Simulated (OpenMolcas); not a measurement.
# GaClF (SMILES [F][Ga][Cl]) at UB3LYP/ANO-R1 (sfX2C, RICD fitting)

We compute an energy scan of GaClF. 

The calculation is run with OpenMolcas 26.06.

3 further runs of the same task are left out: 1 that didn't finish, 2 set aside as unsound or not needed.

### Step 1. Starting point

GaClF: 3 atoms, total charge 0, spin state doublet. SMILES: `[F][Ga][Cl]`. The shape is that of a PBE0-D4/def2-TZVP optimisation.

Bond lengths: F1–Ga2 1.758 Å, Ga2–Cl3 2.157 Å. Angles: F1–Ga2–Cl3 117.7°.

### Step 2. The energy along one coordinate at UB3LYP/ANO-R1 (sfX2C, RICD fitting)

The input, point1.xyz:

```xyz
3
R = 1.942
F     -1.293515     0.130125    -0.703157
Ga     0.193985     0.483825     0.163843
Cl     1.343900    -1.010300     0.629300
```

The input, run.input:

```
&GATEWAY
Coord = point1.xyz
Basis = ANO-R1
Group = NoSym
RICD
&SEWARD
&SCF
UHF
Spin = 2
KSDFT = B3LYP
Iterations = 100
PrOrbitals = 0
>>> ForEach K in (1, 2, 3, 4, 5, 6, 7, 8, 9)
&GATEWAY
Coord = $CurrDir/point$K.xyz
Basis = ANO-R1
Group = NoSym
RICD
&SEWARD
&SCF
UHF
Spin = 2
KSDFT = B3LYP
Iterations = 100
PrOrbitals = 0
FileOrb = $Project.UhfOrb
>>> EndDo
```

Command:

```sh
$ export MOLCAS_MEM=1860
$ pymolcas run.input > run.log
```

What it wrote:

```text
--- Start Module: gateway ---
[...]
--- Stop Module: gateway /rc=_RC_ALL_IS_WELL_ ---
[...]
      Basis functions           71
[...]
       Convergence after  14 Iterations
[...]
::    Total KS-DFT energy                           -2505.6250081819
[...]
       Convergence after   2 Iterations
[...]
::    Total KS-DFT energy                           -2505.6250081819
[...]
--- Start Module: seward ---
[...]
--- Stop Module: seward /rc=_RC_ALL_IS_WELL_ ---
[...]
--- Start Module: scf ---
[...]
       Convergence after  23 Iterations
[...]
::    Total KS-DFT energy                           -2505.5841321589
[...]
      Total spin, S                                     0.5012271122
[...]
      Total electronic charge=   57.000000
      Total            charge=   -0.000000
[...]
      Dipole Moment (debye):
      Origin of the operator (angstrom)=   -1.6279    2.4975   -0.6145
                   X=  1.4932E+00               Y=  3.3235E-01               Z=  8.6771E-01           Total=  1.7587E+00
      Quadrupole Moment (debye*angstrom):
[...]
--- Stop Module: scf /rc=_RC_ALL_IS_WELL_ ---
[...]
```

It took 3.4 min on 1 thread of AMD EPYC 7R43 (Zen 3), shared host; peak memory 0.16 GiB.

The scan, from its lowest point:

```
Cl3–Ga2 (Å)  energy (kJ/mol)
      1.942             51.0
      2.157              0.0
      2.373             13.9
      2.697             64.7
      3.128            115.6
      3.668            143.8
      4.315            154.9
      5.178            157.7
      6.472            158.3
```

### Step 3. Summary of results

Level: UB3LYP/ANO-R1 (sfX2C, RICD fitting).

| quantity | value |
| --- | --- |
| lowest energy of the scan | -2505.64443 Eh |
